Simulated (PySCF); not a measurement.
# C₃H₅F₃S₂: a tour of settings

Aim: see how C₃H₅F₃S₂ (`CSCSC(F)(F)F`) answers to the choice of functional, basis, grid and SCF options.

Computed with PySCF 2.14.0, with density-fitted response routines of our own, on a single molecule, in the gas phase or a continuum. Atoms count from 0, in the outputs and in this text.

**1. The molecule as given**

13 atoms, charge 0, multiplicity 1; geometry from: GFN2-xTB.

Bonds of the start (Å): C0–S1 1.81, S1–C2 1.80, C2–S3 1.84, S3–C4 1.82, C4–F5 1.33, C4–F6 1.33, C4–F7 1.33, C0–H8 1.09, C0–H9 1.08, C0–H10 1.09, C2–H11 1.09, C2–H12 1.09.

**2. Spin-spin couplings: PW91/pcSseg-0**

The job: settings as JSON, then the geometry in Å.

```
{"job": {"kind": "j", "xc": "PW91", "basis": "pcSseg-0", "scf": {"conv": 1e-06, "aux": "def2-qzvpp-jkfit"}}, "charge": 0, "multiplicity": 1}
C      2.216391     0.646660    -0.288831
S      0.834949     0.749841     0.879938
C      0.057623    -0.839571     0.525097
S     -0.724249    -0.968581    -1.133632
C     -2.187110     0.081978    -0.839879
F     -3.063629    -0.092807    -1.822593
F     -1.887479     1.377542    -0.792175
F     -2.795137    -0.224596     0.307609
H      1.822497     0.474383    -1.286694
H      2.730654     1.600703    -0.249586
H      2.887534    -0.154792     0.007072
H     -0.701591    -1.021036     1.281179
H      0.805158    -1.629236     0.533520
```

Method: PW91/pcSseg-0 indirect spin-spin coupling, non-relativistic, gas phase.

On the command line:

```bash
$ OMP_NUM_THREADS=1 python probes_run.py task.json out
```

One launch serves the whole session: the jobs run in the order shown.

The program printed:

```text
final grid: 118792 points
cycle   1  E = -1211.0484934504  dE =  9.779e-01  |g| = 8.978e-01  |ddm| = 3.839e+00
cycle   2  E = -1210.5668643508  dE =  4.816e-01  |g| = 1.907e+00  |ddm| = 2.425e+00
cycle   3  E = -1211.2205460951  dE = -6.537e-01  |g| = 7.381e-02  |ddm| = 1.505e+00
cycle   4  E = -1211.2212989160  dE = -7.528e-04  |g| = 4.843e-02  |ddm| = 1.719e-01
cycle   5  E = -1211.2217918457  dE = -4.929e-04  |g| = 1.497e-02  |ddm| = 6.078e-02
cycle   6  E = -1211.2218421896  dE = -5.034e-05  |g| = 2.180e-03  |ddm| = 2.032e-02
cycle   7  E = -1211.2218430648  dE = -8.751e-07  |g| = 1.025e-03  |ddm| = 4.082e-03
cycle   8  E = -1211.2218433191  dE = -2.543e-07  |g| = 1.457e-04  |ddm| = 1.431e-03
converged SCF energy = -1211.2218433191

Indirect spin-spin couplings (Hz)
  i      j    bonds     total        FC       PSO       DSO        SD
  0 C    1 S    1    -29.152   -30.387     1.195     0.040         -
  0 C    2 C    2     -2.084    -1.989    -0.130     0.035         -
  0 C    3 S    3      0.971     1.019    -0.055     0.008         -
  0 C    5 F    5     -0.286    -0.189     0.097    -0.183    -0.012
  0 C    6 F    5      0.484     0.585    -0.060     0.007    -0.049
  0 C    7 F    5      0.992     1.060     0.172    -0.196    -0.043
  0 C    8 H    1    144.829   142.855     1.088     0.886         -
  0 C    9 H    1    147.143   145.206     1.125     0.811         -
  0 C   10 H    1    143.546   141.510     1.199     0.837         -
  0 C   11 H    3      6.558     6.836     0.130    -0.408         -
  0 C   12 H    3      3.687     3.468     0.017     0.202         -
  1 S    2 C    1    -38.701   -37.535    -1.220     0.054         -
  1 S    4 C    3     -0.506    -0.554     0.035     0.014         -
  1 S    5 F    4      0.156     0.731    -0.530    -0.071     0.026
  1 S    6 F    4      9.747     8.475     1.265     0.065    -0.058
  1 S    7 F    4      0.439     0.297     0.138     0.010    -0.005
  1 S    8 H    2      0.711     0.492     0.236    -0.017         -
  1 S    9 H    2      8.612     8.147     0.488    -0.023         -
  1 S   10 H    2      0.553     0.548     0.038    -0.033         -
  1 S   11 H    2      9.741     9.796    -0.064     0.009         -
  1 S   12 H    2      0.728     0.926    -0.186    -0.012         -
  2 C    3 S    1    -36.693   -36.757     0.005     0.059         -
  2 C    4 C    2     -2.564    -2.527    -0.147     0.110         -
  2 C    5 F    3      2.701     2.535     0.378    -0.291     0.078
  2 C    6 F    3      0.679     1.272    -0.676     0.106    -0.023
  2 C    7 F    3     10.210    11.346    -1.472     0.276     0.059
  2 C    8 H    3      5.486     5.343    -0.080     0.223         -
  2 C    9 H    3     11.255    11.572     0.073    -0.390         -
  2 C   10 H    3      0.868     0.793    -0.066     0.141         -
  2 C   11 H    1    163.421   161.457     0.706     1.257         -
  2 C   12 H    1    161.614   159.612     0.791     1.211         -
  3 S    4 C    1    -48.152   -45.410    -2.837     0.094         -
  3 S    5 F    2     32.136    38.652    -8.836     0.027     2.293
  3 S    6 F    2      6.922     0.616    -1.014     0.023     7.296
  3 S    7 F    2     -6.388    -3.465    -8.372     0.021     5.427
  3 S    9 H    4      0.275     0.336    -0.004    -0.057         -
  3 S   10 H    4      0.499     0.439     0.068    -0.008         -
  3 S   11 H    2      0.561     0.657    -0.116     0.020         -
  3 S   12 H    2     11.544    11.361     0.155     0.028         -
  4 C    5 F    1   -606.705  -569.878   -43.903     1.728     5.348
  4 C    6 F    1   -628.261  -588.093   -46.652     1.765     4.718
  4 C    7 F    1   -617.884  -581.842   -43.146     1.756     5.349
  4 C    8 H    5      0.221     0.158    -0.045     0.108         -
  4 C   10 H    5     -0.161    -0.046     0.048    -0.162         -
  4 C   11 H    3      4.636     4.393    -0.170     0.413         -
  4 C   12 H    3     11.758    11.930     0.061    -0.233         -
  5 F    6 F    2    120.697   119.741   -59.558     0.219    60.294
  5 F    7 F    2    136.045   119.257   -41.459     0.197    58.050
  5 F    8 H    6      0.237     0.328     0.321    -0.338    -0.074
  5 F    9 H    6     -0.475    -0.032     0.344    -0.769    -0.019
  5 F   11 H    4     -1.506    -0.568     0.136    -1.000    -0.074
  5 F   12 H    4      5.927     6.454     0.677    -1.410     0.207
  6 F    7 F    2     89.704   131.008   -95.885     0.346    54.235
  6 F   10 H    6      0.630     1.249     0.133    -0.731    -0.022
  6 F   11 H    4      0.466     0.120     0.534    -0.001    -0.186
  6 F   12 H    4      1.782     2.702     0.509    -1.255    -0.174
  7 F    8 H    6     -0.280     0.133     0.408    -0.664    -0.158
  7 F    9 H    6     -0.254     0.276     0.361    -0.847    -0.044
  7 F   10 H    6     -0.577    -0.028     0.318    -0.819    -0.048
  7 F   11 H    4      2.880     1.756    -0.981     2.281    -0.176
  7 F   12 H    4     -0.296     0.900    -0.212    -0.790    -0.195
  8 H    9 H    2    -12.169   -11.099     1.089    -2.158         -
  8 H   10 H    2     -9.479    -8.457     1.100    -2.122         -
  8 H   11 H    4     -1.358    -0.389     0.450    -1.419         -
  8 H   12 H    4      0.467     0.096    -0.147     0.518         -
  9 H   10 H    2    -11.759   -10.574     1.138    -2.323         -
  9 H   12 H    4     -1.181    -0.328     0.459    -1.312         -
 10 H   11 H    4     -1.054    -0.306     0.364    -1.113         -
 10 H   12 H    4      1.457     0.231    -0.600     1.827         -
 11 H   12 H    2    -11.439   -11.020     0.949    -1.368         -
```

It took 17 s on 1 thread of Arm Neoverse N1, shared host; peak memory 0.42 GiB.

The basis is not made for couplings: without tight functions at the nuclei these values are rough.

Couplings of 1 Hz or more, nine at most for each number of bonds, with means over like pairs (isotopes 13C, 19F, 1H, 33S):

| pair | bonds | J (Hz) | Fermi contact (Hz) |
| --- | --- | --- | --- |
| C4–F5 | 1 | -617.6 | -579.9 |
| C2–H11 | 1 | 162.5 | 160.5 |
| C0–H8 | 1 | 145.2 | 143.2 |
| S3–C4 | 1 | -48.2 | -45.4 |
| S1–C2 | 1 | -38.7 | -37.5 |
| C2–S3 | 1 | -36.7 | -36.8 |
| C0–S1 | 1 | -29.2 | -30.4 |
| F5–F6 | 2 | 115.5 | 123.3 |
| H11–H12 | 2 | -11.4 | -11.0 |
| H8–H9 | 2 | -11.1 | -10.0 |
| S3–F5 | 2 | 10.9 | 11.9 |
| S3–H11 | 2 | 6.1 | 6.0 |
| S1–H11 | 2 | 5.2 | 5.4 |
| S1–H8 | 2 | 3.3 | 3.1 |
| C2–C4 | 2 | -2.6 | -2.5 |
| C0–C2 | 2 | -2.1 | -2.0 |
| C4–H11 | 3 | 8.2 | 8.2 |
| C2–H8 | 3 | 5.9 | 5.9 |
| C0–H11 | 3 | 5.1 | 5.2 |
| C2–F5 | 3 | 4.5 | 5.1 |
| S1–F5 | 4 | 3.4 | 3.2 |
| F5–H11 | 4 | 1.5 | 1.9 |

The spin-dipole term was solved for some atoms only; pairs without it lack that part.

The response was solved for the nuclei of C, F, H alone, so couplings that need other nuclei can be missing.

Quadrupole couplings from the field gradients of the same density:

| atom | isotope | eQq/h (MHz) | η |
| --- | --- | --- | --- |
| S1 | 33S | 50.7 | 0.52 |
| S3 | 33S | 48.0 | 0.54 |

**3. NMR shieldings: CAM-B3LYP/pcSseg-1**

Settings changed since step 2:

```diff
@@ -1,2 +1,2 @@
-{"job": {"kind": "j", "xc": "PW91", "basis": "pcSseg-0", "scf": {"conv": 1e-06, "aux": "def2-qzvpp-jkfit"}}, "charge": 0, "multiplicity": 1}
+{"job": {"kind": "nmr", "xc": "CAM-B3LYP", "basis": "pcSseg-1", "pop": false, "scf": {"aux": "def2-universal-jkfit"}}, "charge": 0, "multiplicity": 1}
 C      2.216391     0.646660    -0.288831
```

With the program's defaults for keys left out, this is: GIAO CAM-B3LYP/pcSseg-1 NMR shielding, non-relativistic, gas phase.

The program printed:

```text
final grid: 118792 points
cycle   1  E = -1212.8689250865  dE =  1.218e+00  |g| = 1.007e+00  |ddm| = 3.203e+00
cycle   2  E = -1212.7815752712  dE =  8.735e-02  |g| = 1.347e+00  |ddm| = 1.171e+00
cycle   3  E = -1213.0590103964  dE = -2.774e-01  |g| = 5.224e-02  |ddm| = 6.071e-01
cycle   4  E = -1213.0595174144  dE = -5.070e-04  |g| = 3.002e-02  |ddm| = 7.120e-02
cycle   5  E = -1213.0596814755  dE = -1.641e-04  |g| = 7.324e-03  |ddm| = 2.834e-02
cycle   6  E = -1213.0596937510  dE = -1.228e-05  |g| = 2.169e-03  |ddm| = 8.287e-03
cycle   7  E = -1213.0596950528  dE = -1.302e-06  |g| = 7.476e-04  |ddm| = 2.961e-03
cycle   8  E = -1213.0596952272  dE = -1.744e-07  |g| = 1.992e-04  |ddm| = 1.291e-03
cycle   9  E = -1213.0596952405  dE = -1.331e-08  |g| = 5.699e-05  |ddm| = 3.715e-04
cycle  10  E = -1213.0596952415  dE = -1.065e-09  |g| = 3.038e-05  |ddm| = 1.232e-04
cycle  11  E = -1213.0596952418  dE = -2.194e-10  |g| = 1.058e-05  |ddm| = 4.666e-05
converged SCF energy = -1213.0596952418

GIAO shielding tensors (ppm)
atom      isotropic    diamagn.    paramagn.     s11        s22        s33       span
  0 C      165.975     250.433     -84.459    147.035    164.736    186.152     39.117
  1 S      495.320    1057.052    -561.733    347.176    439.036    699.746    352.570
  2 C      135.269     252.104    -116.834    105.659    143.640    156.509     50.850
  3 S      349.997    1055.906    -705.909     97.443    318.653    633.893    536.449
  4 C       41.472     244.656    -203.185     27.358     44.195     52.862     25.504
  5 F      233.946     468.629    -234.683    155.036    217.735    329.068    174.032
  6 F      219.956     476.870    -256.914    146.975    198.186    314.708    167.733
  7 F      235.974     475.322    -239.349    147.646    227.450    332.825    185.179
  8 H       29.096      30.713      -1.617     23.380     29.635     34.275     10.895
  9 H       29.820      29.058       0.761     24.842     26.499     38.118     13.276
 10 H       29.804      29.748       0.056     24.554     27.154     37.705     13.151
 11 H       27.363      30.849      -3.487     21.051     27.877     33.160     12.110
 12 H       28.361      31.139      -2.778     21.389     28.259     35.435     14.046
```

Run time: 42 s. Hardware: 1 thread of Arm Neoverse N1, shared host; peak memory 0.9 GiB.

Shifts follow as δ = σ(reference) − σ, with reference shieldings (ppm) from runs at the same level and on the same kind of geometry: 1H TMS 31.78, 13C TMS 185.1, 19F CFCl3 183.2. The references are single molecules in the gas phase, so shifts against H2O, NH3, PH3, H3PO4 or CFCl3 are not on the usual liquid scales and can be off by tens of ppm. Atoms listed in one row are averaged.

| atoms | environment | σ (ppm) | δ (ppm) |
| --- | --- | --- | --- |
| C4 | CF3 carbon | 41.5 | 143.6 |
| C2 | sp3 CH2 bonded to 2 S | 135.3 | 49.8 |
| C0 | methyl carbon bonded to S | 166.0 | 19.1 |
| H11, H12 | hydrogen on an sp3 CH2 bonded to 2 S | 27.86 | 3.92 |
| H8, H9, H10 | hydrogen on a methyl carbon bonded to S | 29.57 | 2.20 |
| S3 | sulfide sulfur | 350 | – |
| S1 | sulfide sulfur | 495 | – |
| F5, F6, F7 | fluorine of an SCF3 group | 230.0 | -46.7 |

[end of part 1 of 2]
